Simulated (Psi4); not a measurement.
# GaHCl2O (SMILES [OH][Ga]([Cl])[Cl]): M06-2X/def2-SVP

Aim: the vertical ionisation energy of GaHCl2O at M06-2X/def2-SVP, from 2 runs. 

Program for the calculation: Psi4 1.11.

2 further runs of the same task are left out: 1 that didn't finish, 1 set aside as unsound or not needed.

## 1. The molecule

GaHCl2O: 5 atoms, total charge 0, spin state singlet. As SMILES, `[OH][Ga]([Cl])[Cl]`. Geometry: relaxed at PBE0-D4/def2-TZVP.

Bond lengths: O1–Ga2 1.765 Å, Ga2–Cl3 2.109 Å, Ga2–Cl4 2.123 Å, O1–H5 0.961 Å. Angles: O1–Ga2–Cl3 118.8°, O1–Ga2–Cl4 120.6°, Cl3–Ga2–Cl4 120.6°, Ga2–O1–H5 112.9°.

## 2. A single-point energy at M06-2X/def2-SVP

input.json

```json
{
 "schema_name": "qcschema_input",
 "schema_version": 1,
 "molecule": {
  "schema_name": "qcschema_molecule",
  "schema_version": 2,
  "symbols": ["O", "Ga", "Cl", "Cl", "H"],
  "geometry": [0.4809353, 2.55982301, 0.46468365, 0.22393255, -0.74549696, 0.10733644, 2.83458919, -3.08951324, 1.99876332, -2.66054541, -2.33626841, -2.18414545, -0.78461429, 3.47218278, -0.46487263],
  "molecular_charge": 0,
  "molecular_multiplicity": 1,
  "fix_symmetry": "c1",
  "fix_com": true,
  "fix_orientation": true
 },
 "driver": "energy",
 "model": {
  "method": "m06-2x",
  "basis": "def2-SVP"
 },
 "keywords": {
  "puream": true,
  "e_convergence": 1e-09,
  "d_convergence": 1e-08,
  "scf_type": "pk",
  "dft_radial_points": 99,
  "dft_spherical_points": 590,
  "scf_properties": ["LOWDIN_CHARGES", "WIBERG_LOWDIN_INDICES", "QUADRUPOLE"]
 }
}
```

Command:

```sh
$ psi4 --qcschema input.json -n 1 --memory 2200MB
```

stdout:

```text
[...]
  Running in c1 symmetry.
[...]
  Nuclear repulsion =  438.684256498237289
[...]
  Multiplicity = 1
[...]
  Nalpha       = 37
  Nbeta        = 37
[...]
    Number of basis functions: 87
[...]
   @RKS iter   1: -2918.95806166516832   -2.21310e+00   2.82213e-02 ADIIS/DIIS
[...]
   @RKS iter  13: -2920.57844317056833    1.36424e-12   6.22315e-09 DIIS
[...]
    Orbital Energies [Eh]
    ---------------------
    Doubly Occupied:
       1A   -374.759270     2A   -102.641303     3A   -102.639403
       4A    -46.665958     5A    -41.438322     6A    -41.435159
       7A    -41.434076     8A    -19.645651     9A     -9.811310
      10A     -9.809587    11A     -7.536549    12A     -7.534915
      13A     -7.532731    14A     -7.532297    15A     -7.530967
      16A     -7.530442    17A     -5.823816    18A     -4.102923
      19A     -4.097293    20A     -4.094220    21A     -1.122474
      22A     -1.070980    23A     -1.067594    24A     -1.065256
      25A     -1.063283    26A     -1.035088    27A     -0.916459
      28A     -0.903146    29A     -0.587962    30A     -0.509644
      31A     -0.454660    32A     -0.430417    33A     -0.430039
      34A     -0.399732    35A     -0.398547    36A     -0.395880
[...]
  @RKS Final Energy: -2920.57844317056833
   => Energetics <=
    Nuclear Repulsion Energy =            438.6842564982372892
    One-Electron Energy =               -4933.7214087272859615
    Two-Electron Energy =                1640.9851468588001353
    DFT Exchange-Correlation Energy =     -66.5264378003195276
    Empirical Dispersion Energy =           0.0000000000000000
    VV10 Nonlocal Energy =                  0.0000000000000000
    Total Energy =                      -2920.5784431705678799
[...]
 Multipole Moments:
 ------------------------------------------------------------------------------------
     Multipole            Electronic (a.u.)      Nuclear  (a.u.)        Total (a.u.)
 ------------------------------------------------------------------------------------
 L = 1.  Multiply by 2.5417464519 to convert [e a0] to [Debye]
 Dipole X            :        -13.3575305           12.9635214           -0.3940091
 Dipole Y            :         91.7987958          -91.3979269            0.4008688
 Dipole Z            :         -3.7125097            3.4285300           -0.2839797
 Magnitude           :                                                    0.6297487
 L = 2.  Multiply by 1.3450342976 to convert [e a0^2] to [Debye ang]
 Quadrupole XX       :       -296.6727552          260.9482909          -35.7244643
 Quadrupole XY       :         39.5321476          -41.2604172           -1.7282696
[...]
```

The result, in JSON:

```text
{
 "driver": "energy",
 "model": {
  "method": "m06-2x",
  "basis": "def2-SVP"
 },
 "success": true,
 "return_result": -2920.5784431705683,
 "properties": {
  "calcinfo_nbasis": 87,
  "calcinfo_nmo": 87,
  "calcinfo_nalpha": 37,
  "calcinfo_nbeta": 37,
  "calcinfo_natom": 5,
  "nuclear_repulsion_energy": 438.6842564982373,
  "return_energy": -2920.5784431705683,
  "scf_one_electron_energy": -4933.721408727286,
  "scf_two_electron_energy": 1640.9851468588001,
  "scf_xc_energy": -66.52643780031953,
  "scf_dipole_moment": [-0.39400907791643824, 0.40086884476808393, -0.2839797207474537],
  "scf_total_energy": -2920.5784431705683,
  "scf_iterations": 13
 }
}
```

Run time: 21 s. Hardware: 1 thread of AMD EPYC 7R43 (Zen 3), shared host; peak memory 0.93 GiB.

## 3. The doublet cation: energy and forces at UM06-2X/def2-SVP

cl2gaho.xyz

```xyz
5
Cl2GaHO
O      0.254500     1.354600     0.245900
Ga     0.118500    -0.394500     0.056800
Cl     1.500000    -1.634900     1.057700
Cl    -1.407900    -1.236300    -1.155800
H     -0.415200     1.837400    -0.246000
```

cl2gaho.py

```python
import psi4

psi4.set_memory('2200 MB')
psi4.set_num_threads(1)
psi4.core.set_output_file('run.log', False)

with open('cl2gaho.xyz') as f:
    atoms = ''.join(f.readlines()[2:])
mol = psi4.geometry('1 2\n' + atoms + 'symmetry c1\nno_reorient\nno_com')

psi4.set_options({
    'basis': 'def2-SVP',
    'reference': 'uks',
    'puream': True,
    'e_convergence': 1e-09,
    'd_convergence': 1e-08,
    'scf_type': 'pk',
    'dft_radial_points': 99,
    'dft_spherical_points': 590,
    'maxiter': 100,
})

E, wfn = psi4.gradient('m06-2x', return_wfn=True)
psi4.oeprop(wfn, 'QUADRUPOLE', 'MAYER_INDICES', 'MULLIKEN_CHARGES', title='M06-2X')
print('gradient / Eh bohr^-1')
print(E.np.round(6))
print(f'energy = {wfn.energy():.10f} Eh')
for k, v in sorted(psi4.core.scalar_variables().items()):
    print(f'{k:45s} {v:18.10f}')
```

Command:

```sh
$ python cl2gaho.py
```

run.log, shortened:

```text
[...]
  Running in c1 symmetry.
[...]
  Nuclear repulsion =  438.684256215280755
[...]
  Multiplicity = 2
[...]
  Nalpha       = 37
  Nbeta        = 36
[...]
    Number of basis functions: 87
[...]
   @UKS iter   1: -2918.46414293905036   -1.71918e+00   2.84414e-02 ADIIS/DIIS
[...]
   @UKS iter  27: -2920.13828355729947   -2.91038e-11   6.71838e-09 DIIS
[...]
   @S^2 Observed:                7.592308580E-01
[...]
  @UKS Final Energy: -2920.13828355729947
   => Energetics <=
    Nuclear Repulsion Energy =            438.6842562152807545
    One-Electron Energy =               -4915.4766835798654938
    Two-Electron Energy =                1622.9908836328509096
    DFT Exchange-Correlation Energy =     -66.3367398255654024
    Empirical Dispersion Energy =           0.0000000000000000
    VV10 Nonlocal Energy =                  0.0000000000000000
    Total Energy =                      -2920.1382835572994736
[...]
  -Total Gradient:
     Atom            X                  Y                   Z
    ------   -----------------  -----------------  -----------------
       1       -0.001065760271     0.021660675579     0.000228990868
       2       -0.003060188441    -0.046617228210    -0.004606523860
       3       -0.010339948134     0.018885922587    -0.007027685323
       4        0.010931455575     0.016792344516     0.009203714660
       5        0.003408639552    -0.011092436085     0.002087494396
[...]
 Multipole Moments:
 ------------------------------------------------------------------------------------
     Multipole            Electronic (a.u.)      Nuclear  (a.u.)        Total (a.u.)
 ------------------------------------------------------------------------------------
 L = 1.  Multiply by 2.5417464519 to convert [e a0] to [Debye]
 Dipole X            :        -13.2558578           12.9635212           -0.2923366
 Dipole Y            :         89.7765660          -91.3979269           -1.6213608
 Dipole Z            :         -3.7606675            3.4285301           -0.3321374
 Magnitude           :                                                    1.6806507
 L = 2.  Multiply by 1.3450342976 to convert [e a0^2] to [Debye ang]
 Quadrupole XX       :       -287.4857430          260.9482909          -26.5374521
 Quadrupole XY       :         38.4424251          -41.2604171           -2.8179920
[...]
  Mulliken Charges: (a.u.)
   Center  Symbol    Alpha    Beta     Spin     Total
[...]
```

The script printed:

```text
gradient / Eh bohr^-1
[[-0.001066  0.021661  0.000229]
 [-0.00306  -0.046617 -0.004607]
 [-0.01034   0.018886 -0.007028]
 [ 0.010931  0.016792  0.009204]
 [ 0.003409 -0.011092  0.002087]]
energy = -2920.1382835573 Eh
CURRENT ENERGY                                  -2920.1382835573
CURRENT REFERENCE ENERGY                        -2920.1382835573
DD SOLVATION ENERGY                                 0.0000000000
DFT FUNCTIONAL TOTAL ENERGY                     -2920.1382835573
DFT TOTAL ENERGY                                -2920.1382835573
DFT VV10 ENERGY                                     0.0000000000
DFT XC ENERGY                                     -66.3367398256
GRID ELECTRONS ALPHA                               37.0000010998
GRID ELECTRONS BETA                                36.0000011302
GRID ELECTRONS TOTAL                               73.0000022300
NUCLEAR REPULSION ENERGY                          438.6842562153
ONE-ELECTRON ENERGY                             -4915.4766835799
PCM POLARIZATION ENERGY                             0.0000000000
PE ENERGY                                           0.0000000000
SCF ITERATION ENERGY                            -2920.1382835573
SCF ITERATIONS                                     27.0000000000
SCF TOTAL ENERGY                                -2920.1382835573
TWO-ELECTRON ENERGY                              1622.9908836329
XC GRID RADIAL POINTS                              99.0000000000
XC GRID SPHERICAL POINTS                          590.0000000000
XC GRID TOTAL POINTS                           276021.0000000000
```

Wall time 73 s (1 thread of AMD EPYC 7R43 (Zen 3), shared host); peak memory 0.93 GiB.

## 4. Summary of results

At M06-2X/def2-SVP:

| quantity | value |
| --- | --- |
| singlet GaHCl2O: total energy | -2920.57844 Eh |
| singlet GaHCl2O: dipole moment | 1.60 D |
| singlet GaHCl2O: HOMO energy | -10.61 eV |
| singlet GaHCl2O: LUMO energy | -0.44 eV |
| singlet GaHCl2O: HOMO–LUMO gap | 10.17 eV |
| doublet cation: total energy | -2920.13828 Eh |
| doublet cation: HOMO energy (highest over α and β) | -16.13 eV |
| doublet cation: LUMO energy (lowest over α and β) | -13.41 eV |
| doublet cation: ⟨S²⟩ | 0.759 |
| doublet cation: largest force on an atom | 2.414 eV/Å |
| vertical ionisation energy (to the doublet cation) | 11.977 eV |

Removing an electron at fixed nuclei costs 11.98 eV (1156 kJ/mol). −ε(HOMO) before ionisation, 10.61 eV, is 1.37 eV below this ionisation energy.
